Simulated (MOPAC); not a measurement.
**InNH3SF (SMILES [NH2][In]([F])[SH]) at PM3**

Aim: the vertical ionisation energy of InNH3SF at PM3, from 2 runs. 

The calculation is run with MOPAC 23.2.5.

1 further run of the same task is left out (set aside as unsound or not needed).

**1. Starting point**

The species is InNH3SF (7 atoms), meant as a singlet with charge 0. As SMILES, `[NH2][In]([F])[SH]`. Geometry: optimised at PM3. This is one conformer, not always the lowest.

Bond lengths: N1–In2 2.026 Å, In2–F3 1.944 Å, In2–S4 2.347 Å, N1–H5 0.991 Å, N1–H6 0.992 Å, S4–H7 1.321 Å. Angles: N1–In2–F3 107.7°, N1–In2–S4 133.2°, F3–In2–S4 118.2°, In2–N1–H5 123.2°, In2–N1–H6 120.4°, In2–S4–H7 98.0°, H5–N1–H6 112.3°.

**2. The harmonic vibrations at PM3**

fh3inns.mop reads:

```
SINGLET FORCE CHARGE=0 THERMO(298,398,100) PM3 AUX(PRECISION=6) THREADS=1
frequencies of FH3InNS
[NH2][In]([F])[SH]
N      0.965821 1     1.118341 1     0.212621 1
In     0.055074 1    -0.688657 1     0.115376 1
F      1.286123 1    -2.009204 1     0.837481 1
S     -2.152926 1    -1.353190 1    -0.320193 1
H      0.607899 1     1.930458 1    -0.228241 1
H      1.941615 1     1.179878 1     0.381362 1
H     -2.603121 1    -0.202835 1    -0.787711 1
```

Command:

```console
$ mopac fh3inns.mop
```

fh3inns.out:

```text
MOPAC v23.2.5
PM3 CALCULATION RESULTS
[...]
           Empirical Formula: H3 N In F S  =     7 atoms
      MOLECULAR POINT GROUP   :   C1
[...]
 DIPOLE           X         Y         Z       TOTAL
 POINT-CHG.    -1.617    -3.628     0.146     3.975
 HYBRID        -1.870     0.138    -0.659     1.988
 SUM           -3.488    -3.490    -0.513     4.961
          GRADIENT NORM =   0.05436
[...]
          ZERO POINT ENERGY      21.342 KCAL/MOL
[...]
 FREQUENCY            92.70         N 1 -- In2         +34.3% (195.7%)      0.1%
[...]
 FREQUENCY           100.43         N 1 -- In2         +40.8% (594.0%)      3.0%
[...]
 FREQUENCY          1612.71         N 1 -- H 5         +48.4% ( 58.8%)      3.5%
[...]
 FREQUENCY          1672.55         S 4 -- H 7         +99.9% (100.0%)     99.2%
[...]
 FREQUENCY          3463.57         N 1 -- H 6         +57.1% ( 78.0%)     97.8%
[...]
 FREQUENCY          3575.50         N 1 -- H 5         +58.3% ( 74.3%)     99.1%
[...]
   TEMP. (K)   PARTITION FUNCTION   H.O.F.    ENTHALPY  HEAT CAPACITY ENTROPY
                                   KCAL/MOL   CAL/MOLE    CAL/K/MOL  CAL/K/MOL
 298.00  VIB.     0.4740D+02                  2595.1586    15.3698    16.3765
         ROT.     0.2000D+06                   888.2803     2.9808    27.2365
         INT.     0.9479D+07                  3483.4389    18.3506    43.6130
         TRA.     0.2392D+28                  1480.4672     4.9680    41.5156
         TOT.                      -53.233    4963.9061    23.3186    85.1287
 298.00  VIB.     0.4740D+02                  2595.1586    15.3698    16.3765
         ROT.     0.2000D+06                   888.2803     2.9808    27.2365
[...]
           FORCE CONSTANT IN CARTESIAN COORDINATES (Millidynes/A)
    ATOM   CHEMICAL       X               Y               Z
   NUMBER   SYMBOL  FORCE CONSTANT  FORCE CONSTANT  FORCE CONSTANT
      1       N        7.494160        9.345673        0.751298
      2      In        4.431504        4.923195        0.284163
      3       F        0.540322        4.161342        0.070911
      4       S        1.318189        1.367832        0.093402
      5       H        2.499844        5.175767        0.264794
      6       H        2.211265        5.248770        0.395274
      7       H        0.704970        1.286363        0.049947
[...]
 * JOB ENDED NORMALLY *
[...]
```

Run time: 0.08 s. Hardware: 1 thread of Arm Neoverse V1, shared host.

**3. The doublet cation: a single-point energy at PM3**

Edit fh3inns.mop of step 2 so:

```diff
@@ -1,4 +1,4 @@
-SINGLET FORCE CHARGE=0 THERMO(298,398,100) PM3 AUX(PRECISION=6) THREADS=1
-frequencies of FH3InNS
-[NH2][In]([F])[SH]
+DISP UHF 1SCF CHARGE=1 PM3 AUX(PRECISION=6) T=10M THREADS=1
+FH3InNS
+
 N      0.965821 1     1.118341 1     0.212621 1
```

Command:

```console
$ mopac fh3inns.mop
```

fh3inns.out:

```text
MOPAC v23.2.5
PM3 CALCULATION RESULTS

 *  PM3        - The PM3 Hamiltonian to be used
 *  UHF        - UNRESTRICTED HARTREE-FOCK CALCULATION
 *
 *
 *
 *                 CHARGE ON SYSTEM = +1
 *
 *
 *
 *  1SCF       - DO 1 SCF AND THEN STOP
 *  THREADS=1  - MULTI-THREADING NOT USED
 *  AUX        - OUTPUT AUXILIARY INFORMATION
 *  DISP       - PRINT DISPERSION AND HYDROGEN BOND ENERGIES
DISP UHF 1SCF CHARGE=1 PM3 AUX(PRECISION=6) T=10M THREADS=1
 FH3InNS

   ATOM   CHEMICAL          X               Y               Z
  NUMBER   SYMBOL      (ANGSTROMS)     (ANGSTROMS)     (ANGSTROMS)

     1       N          0.96582100  *   1.11834100  *   0.21262100  *
     2      In          0.05507400  *  -0.68865700  *   0.11537600  *
     3       F          1.28612300  *  -2.00920400  *   0.83748100  *
     4       S         -2.15292600  *  -1.35319000  *  -0.32019300  *
     5       H          0.60789900  *   1.93045800  *  -0.22824100  *
     6       H          1.94161500  *   1.17987800  *   0.38136200  *
     7       H         -2.60312100  *  -0.20283500  *  -0.78771100  *

          CARTESIAN COORDINATES

    NO.       ATOM           X           Y           Z

     1         N          0.9658      1.1183      0.2126
     2        In          0.0551     -0.6887      0.1154
     3         F          1.2861     -2.0092      0.8375
     4         S         -2.1529     -1.3532     -0.3202
     5         H          0.6079      1.9305     -0.2282
     6         H          1.9416      1.1799      0.3814
     7         H         -2.6031     -0.2028     -0.7877

           Empirical Formula: H3 N In F S  =     7 atoms

      MOLECULAR POINT GROUP   :   C1

          UHF CALCULATION, NO. OF ALPHA ELECTRONS =   12
                           NO. OF BETA  ELECTRONS =   11

 -------------------------------------------------------------------------------
 DISP UHF 1SCF CHARGE=1 PM3 AUX(PRECISION=6) T=10M THREADS=1
 FH3InNS

     1SCF WAS SPECIFIED, SO BFGS WAS NOT USED
     SCF FIELD WAS ACHIEVED

                              PM3 CALCULATION

          FINAL HEAT OF FORMATION =        153.38887 KCAL/MOL =     641.77905 KJ/MOL

          TOTAL ENERGY            =     -20316.80336 KCAL/MOL = ELECTRONIC ENERGY + CORE-CORE REPULSION
          ENERGY OF ATOMS         =      20470.19224 KCAL/MOL
                              SUM =        153.38887 KCAL/MOL
          DISPERSION ENERGY       =          0.00000 KCAL/MOL
                              SUM =        153.38887 KCAL/MOL = FINAL HEAT OF FORMATION

          TOTAL ENERGY            =       -881.01998 EV
          ELECTRONIC ENERGY       =      -1912.87664 EV
          CORE-CORE REPULSION     =       1031.85667 EV
          COSMO AREA              =        124.67 SQUARE ANGSTROMS
          COSMO VOLUME            =        109.53 CUBIC ANGSTROMS

          IONIZATION POTENTIAL    =         14.664559 EV
          ALPHA SOMO LUMO (EV)    =        -16.944 -7.489
          BETA  SOMO LUMO (EV)    =        -14.665 -8.587
          NO. OF ALPHA ELECTRONS  =         12
          NO. OF BETA  ELECTRONS  =         11
          MOLECULAR WEIGHT        =        182.9088         POINT GROUP:  C1

          MOLECULAR DIMENSIONS (Angstroms)

            Atom       Atom       Distance
            H     7    H     6     4.89216
            H     5    F     3     4.13090
            N     1   In     2     0.17888

          SCF CALCULATIONS        =          1

          WALL-CLOCK TIME         =      0.008 SECONDS
          COMPUTATION TIME        =      0.010 SECONDS

   ATOM   CHEMICAL          X               Y               Z
  NUMBER   SYMBOL      (ANGSTROMS)     (ANGSTROMS)     (ANGSTROMS)

     1       N          0.96582100  *   1.11834100  *   0.21262100  *
     2      In          0.05507400  *  -0.68865700  *   0.11537600  *
     3       F          1.28612300  *  -2.00920400  *   0.83748100  *
     4       S         -2.15292600  *  -1.35319000  *  -0.32019300  *
     5       H          0.60789900  *   1.93045800  *  -0.22824100  *
     6       H          1.94161500  *   1.17987800  *   0.38136200  *
     7       H         -2.60312100  *  -0.20283500  *  -0.78771100  *

                             CARTESIAN COORDINATES

   1    N        0.965821000     1.118341000     0.212621000
   2   In        0.055074000    -0.688657000     0.115376000
   3    F        1.286123000    -2.009204000     0.837481000
   4    S       -2.152926000    -1.353190000    -0.320193000
   5    H        0.607899000     1.930458000    -0.228241000
   6    H        1.941615000     1.179878000     0.381362000
   7    H       -2.603121000    -0.202835000    -0.787711000

           Empirical Formula: H3 N In F S  =     7 atoms

      MOLECULAR POINT GROUP   :   C1

          ALPHA EIGENVALUES
 -34.71487 -32.41521 -24.34637 -22.82725 -21.24037 -20.61007 -19.74986 -19.31786
 -19.28331 -18.52177 -17.49737 -16.94442  -7.48856  -6.71974  -6.68717  -4.78104
  -3.98461  -3.02602  -1.94588

           BETA EIGENVALUES
 -34.08863 -30.13583 -24.44668 -22.73671 -21.26958 -20.57782 -19.88029 -19.20062
 -18.91251 -16.02005 -14.66456  -8.58656  -7.46787  -6.72678  -6.22026  -4.75590
  -4.12569  -2.71306  -1.75650

              NET ATOMIC CHARGES AND DIPOLE CONTRIBUTIONS

  ATOM NO.   TYPE          CHARGE      No. of ELECS.   s-Pop       p-Pop
    1          N           0.461495        4.5385     1.29558     3.24293
    2         In           0.014888        2.9851     0.98420     2.00091
    3          F          -0.215382        7.2154     1.50185     5.71354
    4          S           0.532492        5.4675     1.86970     3.59781
    5          H           0.066911        0.9331     0.93309
    6          H           0.084796        0.9152     0.91520
    7          H           0.054801        0.9452     0.94520
 DIPOLE           X         Y         Z       TOTAL
 POINT-CHG.    -3.740     5.825    -1.889     7.175
 HYBRID         1.155     2.148     0.001     2.439
 SUM           -2.585     7.973    -1.888     8.591

          ATOMIC ORBITAL ELECTRON POPULATIONS

     Atom    s        px        py        pz
    1  N   1.29558   1.09446   1.10928   1.03919
    2 In   0.98420   0.74173   0.60791   0.65127
    3  F   1.50185   1.89781   1.88621   1.92951
    4  S   1.86970   1.09153   1.17509   1.33119
    5  H   0.93309
    6  H   0.91520
    7  H   0.94520

                    (SZ)    =    0.500000
                    (S**2)  =    1.134843

          ATOMIC ORBITAL SPIN POPULATIONS

    Atom   Total    s     px     py     pz
         Atomic
    1  N  1.0243  0.045  0.095  0.129  0.755
    2 In -0.8094 -0.195 -0.162 -0.069 -0.384
    3  F -0.0046  0.018 -0.005 -0.001 -0.016
    4  S  0.9247  0.003  0.344  0.113  0.464
    5  H -0.0285 -0.028
    6  H -0.0343 -0.034
    7  H -0.0723 -0.072

 *                    *
 * JOB ENDED NORMALLY *
 *                    *

 TOTAL JOB TIME:             0.01 SECONDS

 == MOPAC DONE ==
```

Wall time 0.04 s (1 thread of Arm Neoverse V1, shared host).

**4. Results**

Level: PM3.

```
                                          quantity           value
                     run 2, PM3: heat of formation  -53.2 kcal/mol
            run 2, PM3: lowest harmonic wavenumber         93 cm⁻¹
           run 2, PM3: highest harmonic wavenumber       3576 cm⁻¹
                     run 2, PM3: zero-point energy     89.3 kJ/mol
                      doublet cation: total energy    -32.37689 Eh
        doublet cation: HOMO energy (over α and β)       -14.66 eV
        doublet cation: LUMO energy (over α and β)        -8.59 eV
                 doublet cation: heat of formation  153.4 kcal/mol
                              doublet cation: ⟨S²⟩           1.135
vertical ionisation energy (to the doublet cation)        8.960 eV
```

The vertical ionisation energy comes to 8.96 eV (865 kJ/mol). All 15 modes (run 2, PM3) are real, so the shape is a minimum at this level. ⟨S²⟩ (doublet cation) is 1.13 where a pure doublet has 0.75: the reference is spin-contaminated.
